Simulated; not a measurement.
**GeH4O3: molecular dynamics**

Aim: follow the molecule's vibrations and see whether its bonds hold. The start is relaxed first. Runs: 150 steps of 0.5 fs under a Langevin thermostat at 1500 K; 150 steps of 0.5 fs under a Nosé-Hoover thermostat at 300 K. SMILES of the start: [OH][GeH]([OH])[OH].

All numbers below are computed with an electronic-structure code (RKS PBE-D4/def2-SVP).

## 1. The system as given

Bond lengths: Ge1–O2 1.770 Å, O2–H3 1.010 Å, Ge1–O4 1.770 Å, O4–H5 1.010 Å, Ge1–H6 1.549 Å, Ge1–O7 1.769 Å, O7–H8 1.010 Å. Angles: Ge1–O2–H3 109.5°, O2–Ge1–O4 109.4°, O2–Ge1–H6 109.5°, O2–Ge1–O7 109.5°, O4–Ge1–H6 109.5°, O4–Ge1–O7 109.5°, H6–Ge1–O7 109.5°, Ge1–O4–H5 109.5°, Ge1–O7–H8 109.5°.

As a file:

```xyz
8

Ge    0.0000    0.0000    0.0000
O     0.0000    0.0000    1.7700
H    -0.9095   -0.2814    2.1071
O     1.6691    0.0000   -0.5894
H     1.9855   -0.9521   -0.7061
H    -0.7300    1.2648   -0.5162
O    -0.8337   -1.4443   -0.5894
H    -1.2883   -1.9100    0.1830
```

## 2. Relaxing the start

Input file input.yaml:

```yaml
crystal:
  periodic: [false, false, false]
  atoms:
    - { symbol: Ge, position_ang: [0.0, 0.0, 0.0] }
    - { symbol: O, position_ang: [0.0, 0.0, 1.77] }
    - { symbol: H, position_ang: [-0.9095, -0.2814, 2.1071] }
    - { symbol: O, position_ang: [1.6691, 0.0, -0.5894] }
    - { symbol: H, position_ang: [1.9855, -0.9521, -0.7061] }
    - { symbol: H, position_ang: [-0.73, 1.2648, -0.5162] }
    - { symbol: O, position_ang: [-0.8337, -1.4443, -0.5894] }
    - { symbol: H, position_ang: [-1.2883, -1.91, 0.183] }
basis:
  gaussian: { orbitals: def2-SVP }
hamiltonian:
  xc: pbe
  dispersion: d4
relax:
  f_tol: 0.02
  max_steps: 40
output:
  orbitals: {}
```

Started as:

```sh
> dft run input.yaml --threads 2 --pin off --max-ram 3072MiB --backend cpu --events-out ev --progress --plain --runs-dir out
```

Log (excerpt; [...] marks lines left out):

```text
Warning: RAYON_NUM_THREADS=2 ignored (pool sized by the plan → 2); use --threads N
[...]
Functional definition: PBE
[...]
1012 factors; their error is unknown
[...]
mean field -62699.03430054 eV, -2304.1470116132 hartree, gradient 3.3e-5 eV, S^2 0.000000; 0 other end points of the search recorded, 0 dependent functions left out
[...]
reference -62699.03433257 eV, -2304.1470127900 hartree; 30, 30 occupied and 64, 64 virtual orbitals, 1012 factors
relax step   1: F+E_penalty+E_count = -62699.16574047 eV  Δ(F+E_penalty+E_count) = +0.000e0 eV  max|allowed force component| = 1.388e0 eV/Å  Δτ_max = 0.0000 Å  (26 SCF iters, accepted)
[...]
relax step   5: F+E_penalty+E_count = -62699.35427294 eV  Δ(F+E_penalty+E_count) = -7.320e-3 eV  max|allowed force component| = 1.581e-1 eV/Å  Δτ_max = 0.0694 Å  (28 SCF iters, accepted)
[...]
relax step   9: F+E_penalty+E_count = -62699.37371670 eV  Δ(F+E_penalty+E_count) = -5.659e-3 eV  max|allowed force component| = 1.811e-1 eV/Å  Δτ_max = 0.1000 Å  (29 SCF iters, accepted)
[...]
relax step  13: F+E_penalty+E_count = -62699.40449592 eV  Δ(F+E_penalty+E_count) = -8.758e-3 eV  max|allowed force component| = 5.958e-2 eV/Å  Δτ_max = 0.1000 Å  (29 SCF iters, accepted)
[...]
relax step  15: F+E_penalty+E_count = -62699.40738079 eV  Δ(F+E_penalty+E_count) = -2.885e-3 eV  max|allowed force component| = 4.163e-2 eV/Å  Δτ_max = 0.0534 Å  (25 SCF iters, accepted)
[...]
relax step  16: F+E_penalty+E_count = -62699.40921425 eV  Δ(F+E_penalty+E_count) = -1.833e-3 eV  max|allowed force component| = 1.410e-2 eV/Å  Δτ_max = 0.0750 Å  (28 SCF iters, accepted)
1012 factors; their error is unknown
[...]
mean field -62699.27834702 eV, -2304.1559801558 hartree, gradient 1.5e-5 eV, S^2 0.000000; 1 other end points of the search recorded, 0 dependent functions left out
[...]
reference -62699.27837770 eV, -2304.1559812832 hartree; 30, 30 occupied and 64, 64 virtual orbitals, 1012 factors
Total energy: -62699.40924493 eV, -2304.1607905651 hartree
Atom 0 at    -0.145877    -0.016497    -0.043755 Å, force    -0.001179    -0.009880    -0.007732 eV/Å
Atom 1 at     0.193413     0.008247     1.719954 Å, force     0.000957    -0.002432     0.010587 eV/Å
Atom 2 at    -0.623871    -0.153186     2.228040 Å, force     0.011803     0.001180     0.003467 eV/Å
Atom 3 at     1.444847    -0.405655    -0.754848 Å, force    -0.005408    -0.004112     0.007390 eV/Å
Atom 4 at     2.065768    -0.624618    -0.033105 Å, force    -0.012025    -0.001597     0.000636 eV/Å
Atom 5 at    -0.715749     1.296603    -0.610484 Å, force    -0.004676     0.010660    -0.006296 eV/Å
Atom 6 at    -1.364564    -1.269618    -0.428856 Å, force    -0.000811    -0.002460    -0.014100 eV/Å
Atom 7 at    -0.960867    -2.158276    -0.417946 Å, force     0.011339     0.008640     0.006048 eV/Å
Dipole moment:    -0.031620    -0.174721     0.293188 e Å
```

It took 23 s on 2 threads of Arm Neoverse V1, shared host; peak memory 0.13 GiB.

The steps of the relaxation:

```
step  energy from step 1 (eV)  largest force component (eV/Å)
   1                   0.0000                          1.3884
   2                  -0.1258                          0.8568
   3                  -0.1597                          0.4081
   4                  -0.1812                          0.2737
   5                  -0.1885                          0.1581
   6                  -0.1972                          0.0928
  7x                  -0.1873                          0.9834
   8                  -0.2023                          0.0976
   9                  -0.2080                          0.1811
  10                  -0.2209                          0.1820
 11x                  -0.1807                          1.1793
  12                  -0.2300                          0.0960
  13                  -0.2388                          0.0596
 14x                  -0.2310                          0.3227
  15                  -0.2416                          0.0416
  16                  -0.2435                          0.0141
```

Step 1 is the start. 3 steps were tried and not accepted (marked x).

After: Bond lengths: Ge1–O2 1.796 Å, O2–H3 0.976 Å, Ge1–O4 1.785 Å, O4–H5 0.977 Å, Ge1–H6 1.540 Å, Ge1–O7 1.790 Å, O7–H8 0.976 Å. Angles: Ge1–O2–H3 110.5°, O2–Ge1–O4 103.0°, O2–Ge1–H6 114.8°, O2–Ge1–O7 110.5°, O4–Ge1–H6 111.7°, O4–Ge1–O7 111.6°, H6–Ge1–O7 105.4°, Ge1–O4–H5 108.7°, Ge1–O7–H8 110.7°.

## 3. Run 1

150 steps of 0.5 fs under a Langevin thermostat at 1500 K, from the relaxed start.

Input file input.yaml:

```yaml
crystal:
  periodic: [false, false, false]
  atoms:
    - { symbol: Ge, position_ang: [-0.145877, -0.016497, -0.043755] }
    - { symbol: O, position_ang: [0.193413, 0.008247, 1.719954] }
    - { symbol: H, position_ang: [-0.623871, -0.153186, 2.22804] }
    - { symbol: O, position_ang: [1.444847, -0.405655, -0.754848] }
    - { symbol: H, position_ang: [2.065768, -0.624618, -0.033105] }
    - { symbol: H, position_ang: [-0.715749, 1.296603, -0.610484] }
    - { symbol: O, position_ang: [-1.364564, -1.269618, -0.428856] }
    - { symbol: H, position_ang: [-0.960867, -2.158276, -0.417946] }
basis:
  gaussian: { orbitals: def2-SVP }
hamiltonian:
  xc: pbe
  dispersion: d4
md:
  timestep: 0.5
  n_steps: 150
  ensemble: nvt_langevin
  temperature: 1500.0
  initial_velocities: maxwell_boltzmann
  seed: 73053
  friction: 1.0
```

Started as:

```sh
> dft run input.yaml --threads 2 --pin off --max-ram 3072MiB --backend cpu --events-out ev --progress --plain --runs-dir out
```

Log (excerpt; [...] marks lines left out):

```text
Warning: RAYON_NUM_THREADS=2 ignored (pool sized by the plan → 2); use --threads N
[...]
[... 1 set-up line as earlier in the session ...]
[...]
1012 factors; their error is unknown
[...]
mean field -62699.27836012 eV, -2304.1559806373 hartree, gradient 4.1e-5 eV, S^2 0.000000; 0 other end points of the search recorded, 0 dependent functions left out
[...]
reference -62699.27839082 eV, -2304.1559817655 hartree; 30, 30 occupied and 64, 64 virtual orbitals, 1012 factors
md step     0: t =     0.00 fs  T =  1312.5 K  F+E_penalty+E_count = -62699.40922735 eV  E_kin = 1.357230 eV  (26 SCF iters)
[...]
md step    19: t =     9.50 fs  T =  1324.2 K  F+E_penalty+E_count = -62699.07924970 eV  E_kin = 1.369337 eV  (26 SCF iters, 3 dispersion substeps)
[...]
md step    38: t =    19.00 fs  T =  2367.8 K  F+E_penalty+E_count = -62698.69720950 eV  E_kin = 2.448505 eV  (26 SCF iters, 3 dispersion substeps)
[...]
md step    57: t =    28.50 fs  T =  1387.4 K  F+E_penalty+E_count = -62698.67611607 eV  E_kin = 1.434699 eV  (26 SCF iters, 3 dispersion substeps)
[...]
md step    74: t =    37.00 fs  T =  1028.5 K  F+E_penalty+E_count = -62698.73675816 eV  E_kin = 1.063601 eV  (26 SCF iters, 3 dispersion substeps)
md step    75: t =    37.50 fs  T =  1073.0 K  F+E_penalty+E_count = -62698.69539116 eV  E_kin = 1.109597 eV  (26 SCF iters, 3 dispersion substeps)
```

## 4. The log goes on: dynamics from the start

Output, continued (excerpt; [...] marks lines left out):

```text
md step    76: t =    38.00 fs  T =  1127.0 K  F+E_penalty+E_count = -62698.67383529 eV  E_kin = 1.165388 eV  (26 SCF iters, 3 dispersion substeps)
[...]
md step    94: t =    47.00 fs  T =  1287.8 K  F+E_penalty+E_count = -62698.79288879 eV  E_kin = 1.331642 eV  (26 SCF iters, 3 dispersion substeps)
[...]
md step   112: t =    56.00 fs  T =  2525.4 K  F+E_penalty+E_count = -62698.78755499 eV  E_kin = 2.611431 eV  (28 SCF iters, 3 dispersion substeps)
[...]
md step   130: t =    65.00 fs  T =  1489.0 K  F+E_penalty+E_count = -62699.09596369 eV  E_kin = 1.539762 eV  (26 SCF iters, 3 dispersion substeps)
[...]
md step   148: t =    74.00 fs  T =  1178.7 K  F+E_penalty+E_count = -62698.79670293 eV  E_kin = 1.218851 eV  (26 SCF iters, 3 dispersion substeps)
[...]
md step   150: t =    75.00 fs  T =   696.9 K  F+E_penalty+E_count = -62698.74727214 eV  E_kin = 0.720669 eV  (28 SCF iters, 3 dispersion substeps)
Total energy: -62698.74730335 eV, -2304.1364646607 hartree
Atom 0 at    -0.136239    -0.057171    -0.066863 Å, force    -1.589630    -0.033123     0.759784 eV/Å
Atom 1 at     0.157543    -0.066136     1.823151 Å, force     0.438893     0.193549    -2.240684 eV/Å
Atom 2 at    -0.678924    -0.206030     2.290057 Å, force    -0.484974    -0.118614     0.026089 eV/Å
Atom 3 at     1.534183    -0.375425    -0.737000 Å, force    -0.614655    -1.620289     3.006014 eV/Å
Atom 4 at     1.768749    -0.977467     0.106956 Å, force     0.208126     1.460792    -2.310289 eV/Å
Atom 5 at    -0.964108     1.140985    -0.735288 Å, force     0.803246    -0.285363     0.510822 eV/Å
Atom 6 at    -1.371791    -1.419144    -0.450327 Å, force     1.943978     0.510288     0.268781 eV/Å
Atom 7 at    -0.718526    -2.154457    -0.566980 Å, force    -0.704984    -0.107241    -0.020516 eV/Å
Dipole moment:    -0.028494    -0.150805     0.181144 e Å
```

Wall time 3.2 min (2 threads of Arm Neoverse V1, shared host); peak memory 0.13 GiB.

## 5. What the atoms did

One step in 8; energies are changes from step 0:

```
time (fs)  T (K)  potential energy change (meV/atom)
      0.0   1312                                 0.0
      4.0   2136                                26.4
      8.0   1433                                37.8
     12.0   1480                                70.6
     16.0   1055                                91.2
     20.0   1151                               126.6
     24.0    778                               104.4
     28.0   1195                                77.5
     32.0    961                                81.2
     36.0   1531                                73.1
     40.0    975                                90.2
     44.0   1473                                83.5
     48.0   1753                                82.1
     52.0   1293                                97.4
     56.0   2525                                77.7
     60.0   1586                                63.4
     64.0   1144                                48.6
     68.0   1051                                63.2
     72.0   1332                                53.6
     75.0    697                                82.7
```

time (fs), T (K) and a bar:
```
      0.0       1312 ###########
      3.5       2145 ##########################
      6.5       1336 ###########
     10.0       1423 #############
     13.0       1790 ####################
     16.5       1050 ######
     19.5       1439 #############
     23.0       1058 ######
     26.0       1880 #####################
     29.5       1351 ############
     32.5        758 #
     36.0       1531 ###############
     39.0       1092 #######
     42.5       1587 ################
     45.5       1224 #########
     49.0       1114 #######
     52.0       1293 ###########
     55.5       2369 ##############################
     58.5       1662 #################
     62.0       1160 ########
     65.0       1489 ##############
     68.5       1531 ###############
     71.5       1436 #############
     75.0        697
```

## 6. Positions and forces

Extended XYZ, with forces in eV/Å:

```xyz
8
time_fs=9.5 T=1324 dE=0.3300
Ge   -0.175    0.006   -0.032    0.872   -2.963    0.012
O     0.243   -0.010    1.709    0.498    0.178   -0.313
H    -0.551   -0.085    2.246   -0.564   -0.068    0.474
O     1.417   -0.359   -0.783   -0.659    0.523   -0.304
H     1.967   -0.603   -0.032    0.655   -0.237    0.508
H    -0.839    1.181   -0.560   -0.812    1.484   -0.607
O    -1.293   -1.347   -0.445   -0.465   -0.796   -0.074
H    -1.183   -2.349   -0.498    0.477    1.879    0.305
8
time_fs=19.0 T=2368 dE=0.7120
Ge   -0.165   -0.013   -0.025   -0.298   -0.432   -0.274
O     0.268   -0.034    1.798   -3.548   -0.101    0.110
H    -0.698   -0.080    2.286    3.143    0.116   -1.460
O     1.460   -0.390   -0.793   -1.521    0.775   -0.124
H     1.904   -0.686    0.004    0.970   -0.402    0.733
H    -0.980    1.357   -0.527    0.891   -1.282    0.485
O    -1.316   -1.359   -0.473    0.062   -0.609   -0.198
H    -1.114   -2.302   -0.791    0.302    1.934    0.728
8
time_fs=28.0 T=1195 dE=0.6200
Ge   -0.148   -0.022   -0.047   -0.528   -0.905    1.231
O     0.239   -0.022    1.824    0.019    0.017   -2.351
H    -0.656   -0.237    2.111   -0.644   -0.200    0.799
O     1.443   -0.411   -0.760    0.589   -0.650    1.346
H     1.860   -0.939    0.012   -0.458    0.960   -1.379
H    -1.053    1.201   -0.419    0.646   -0.112   -0.083
O    -1.333   -1.325   -0.470   -0.611    3.956    1.206
H    -1.243   -2.200   -0.727    0.985   -3.065   -0.770
8
time_fs=37.5 T=1073 dE=0.7138
Ge   -0.129   -0.025   -0.054    0.858   -2.278    2.095
O     0.243   -0.023    1.835   -2.113   -0.269   -2.068
H    -0.744   -0.128    2.027    1.242    0.083    0.629
O     1.483   -0.327   -0.739    0.629   -0.791    0.442
H     1.912   -1.043   -0.167   -0.620    1.118   -0.778
H    -0.895    1.204   -0.363   -0.334    0.873   -0.602
O    -1.284   -1.358   -0.453   -0.434    0.527    0.005
H    -1.325   -2.329   -0.592    0.772    0.737    0.277
8
time_fs=47.0 T=1288 dE=0.6163
Ge   -0.096   -0.042   -0.055   -0.227   -0.812    2.581
O     0.238   -0.009    1.850   -1.293   -0.210   -2.119
H    -0.731    0.021    2.079    0.776   -0.036    0.429
O     1.481   -0.353   -0.749    0.825   -0.321    0.037
H     1.901   -0.942   -0.075    0.106    0.311   -0.409
H    -0.859    1.231   -0.314   -0.104    0.485   -0.566
O    -1.268   -1.321   -0.478   -0.348   -2.350   -0.218
H    -1.153   -2.357   -0.516    0.265    2.932    0.266
8
time_fs=56.0 T=2525 dE=0.6217
Ge   -0.146   -0.050   -0.067    0.068   -1.899    2.783
O     0.173   -0.052    1.839    0.483    0.077   -2.453
H    -0.673   -0.179    2.277   -0.684   -0.153    0.297
O     1.476   -0.366   -0.685    0.586   -0.591    1.113
H     1.804   -0.818    0.151    0.335    0.366   -1.025
H    -0.736    1.219   -0.463   -0.746    1.331   -0.696
O    -1.303   -1.357   -0.449   -0.506   -1.960   -0.300
H    -1.232   -2.391   -0.490    0.464    2.829    0.279
8
time_fs=65.5 T=824 dE=0.3631
Ge   -0.161   -0.053   -0.082   -0.029   -1.054    2.820
O     0.170   -0.005    1.841    0.069    0.033   -2.326
H    -0.607   -0.274    2.364   -0.242   -0.077   -0.229
O     1.480   -0.310   -0.716   -0.281    0.039   -0.120
H     1.898   -0.788    0.017    0.579   -0.216    0.236
H    -0.796    1.173   -0.620   -0.380    0.896   -0.395
O    -1.356   -1.360   -0.428    0.789   -1.567   -0.046
H    -0.995   -2.317   -0.419   -0.504    1.945    0.061
8
time_fs=75.0 T=697 dE=0.6620
Ge   -0.136   -0.057   -0.067   -1.590   -0.033    0.760
O     0.158   -0.066    1.823    0.439    0.194   -2.241
H    -0.679   -0.206    2.290   -0.485   -0.119    0.026
O     1.534   -0.375   -0.737   -0.615   -1.620    3.006
H     1.769   -0.978    0.107    0.208    1.461   -2.310
H    -0.964    1.141   -0.735    0.803   -0.285    0.511
O    -1.372   -1.419   -0.450    1.944    0.510    0.269
H    -0.719   -2.155   -0.567   -0.705   -0.107   -0.021
```

Reading of run 1. Against a set 1500 K the second half averages 1418 K with a spread of 466 K. A friction of 1 per fs wipes out velocities within 1 fs: the temperature is held, but the motion is overdamped and says nothing of rates. No bond forms or breaks.

## 7. Run 2

150 steps of 0.5 fs under a Nosé-Hoover thermostat at 300 K, starting from the last frame of an earlier run, with new velocities.

Input file input.yaml:

```yaml
crystal:
  periodic: [false, false, false]
  atoms:
    - { symbol: Ge, position_ang: [-0.136239, -0.057171, -0.066863] }
    - { symbol: O, position_ang: [0.157543, -0.066136, 1.823151] }
    - { symbol: H, position_ang: [-0.678924, -0.20603, 2.290057] }
    - { symbol: O, position_ang: [1.534183, -0.375425, -0.737] }
    - { symbol: H, position_ang: [1.768749, -0.977467, 0.106956] }
    - { symbol: H, position_ang: [-0.964108, 1.140985, -0.735288] }
    - { symbol: O, position_ang: [-1.371791, -1.419144, -0.450327] }
    - { symbol: H, position_ang: [-0.718526, -2.154457, -0.56698] }
basis:
  gaussian: { orbitals: def2-SVP }
hamiltonian:
  xc: pbe
  dispersion: d4
md:
  timestep: 0.5
  n_steps: 150
  ensemble: nvt_nose_hoover
  temperature: 300.0
  initial_velocities: maxwell_boltzmann
  seed: 496531
  nose_hoover: { tau: 300.0, chain_length: 3 }
```

Started as:

```sh
> dft run input.yaml --threads 2 --pin off --max-ram 3072MiB --backend cpu --events-out ev --progress --plain --runs-dir out
```

Log (excerpt; [...] marks lines left out):

```text
Warning: RAYON_NUM_THREADS=2 ignored (pool sized by the plan → 2); use --threads N
[...]
[... 1 set-up line as earlier in the session ...]
[...]
1012 factors; their error is unknown
[...]
mean field -62698.61981710 eV, -2304.1317796276 hartree, gradient 8.2e-5 eV, S^2 0.000000; 0 other end points of the search recorded, 0 dependent functions left out
[...]
reference -62698.61984793 eV, -2304.1317807606 hartree; 30, 30 occupied and 64, 64 virtual orbitals, 1012 factors
md step     0: t =     0.00 fs  T =   300.0 K  F+E_penalty+E_count = -62698.74728082 eV  E_kin = 0.232668 eV  conserved = -62698.51461282 eV  (26 SCF iters)
[...]
md step    19: t =     9.50 fs  T =   664.1 K  F+E_penalty+E_count = -62699.03013801 eV  E_kin = 0.515028 eV  conserved = -62698.51487339 eV  (27 SCF iters, 3 dispersion substeps)
[...]
md step    38: t =    19.00 fs  T =   466.8 K  F+E_penalty+E_count = -62698.87785845 eV  E_kin = 0.362019 eV  conserved = -62698.51430775 eV  (26 SCF iters, 3 dispersion substeps)
[...]
md step    57: t =    28.50 fs  T =   499.2 K  F+E_penalty+E_count = -62698.90494106 eV  E_kin = 0.387174 eV  conserved = -62698.51444500 eV  (27 SCF iters, 3 dispersion substeps)
[...]
md step    74: t =    37.00 fs  T =   474.0 K  F+E_penalty+E_count = -62698.88739703 eV  E_kin = 0.367584 eV  conserved = -62698.51418147 eV  (26 SCF iters, 3 dispersion substeps)
md step    75: t =    37.50 fs  T =   475.7 K  F+E_penalty+E_count = -62698.88872258 eV  E_kin = 0.368908 eV  conserved = -62698.51405187 eV  (27 SCF iters, 3 dispersion substeps)
```

## 8. The output, continued: dynamics from the last frame of an earlier run

The log, continued (excerpt; [...] marks lines left out):

```text
md step    76: t =    38.00 fs  T =   501.9 K  F+E_penalty+E_count = -62698.90959062 eV  E_kin = 0.389275 eV  conserved = -62698.51441602 eV  (27 SCF iters, 3 dispersion substeps)
[...]
md step    94: t =    47.00 fs  T =   545.7 K  F+E_penalty+E_count = -62698.94684547 eV  E_kin = 0.423195 eV  conserved = -62698.51410609 eV  (26 SCF iters, 3 dispersion substeps)
[...]
md step   112: t =    56.00 fs  T =   297.0 K  F+E_penalty+E_count = -62698.75705092 eV  E_kin = 0.230358 eV  conserved = -62698.51387243 eV  (27 SCF iters, 3 dispersion substeps)
[...]
md step   130: t =    65.00 fs  T =   703.4 K  F+E_penalty+E_count = -62699.07717274 eV  E_kin = 0.545503 eV  conserved = -62698.51436256 eV  (27 SCF iters, 3 dispersion substeps)
[...]
Total energy: -62698.91380560 eV, -2304.1425835056 hartree
Atom 0 at    -0.122974    -0.095603    -0.030528 Å, force    -1.820178     2.499335    -2.163976 eV/Å
Atom 1 at     0.087776    -0.095648     1.664583 Å, force    -0.229424     0.437171     3.542246 eV/Å
Atom 2 at    -0.620544     0.217435     2.314599 Å, force     1.074832    -0.504307    -1.402367 eV/Å
Atom 3 at     1.442371    -0.376134    -0.749966 Å, force     1.940400    -0.046084     1.545286 eV/Å
Atom 4 at     2.009163    -0.173820     0.068969 Å, force    -0.205948    -0.445320    -1.468164 eV/Å
Atom 5 at    -0.705430     1.206684    -0.675086 Å, force     0.035758    -0.059447     0.310876 eV/Å
Atom 6 at    -1.301348    -1.299541    -0.470886 Å, force     0.068671    -1.742540    -0.001518 eV/Å
Atom 7 at    -0.785293    -2.096775    -0.182905 Å, force    -0.864111    -0.138808    -0.362383 eV/Å
Dipole moment:     0.051915     0.063886     0.535760 e Å
```

It took 3.1 min on 2 threads of Arm Neoverse V1, shared host; peak memory 0.13 GiB.

[end of part 1 of 2]
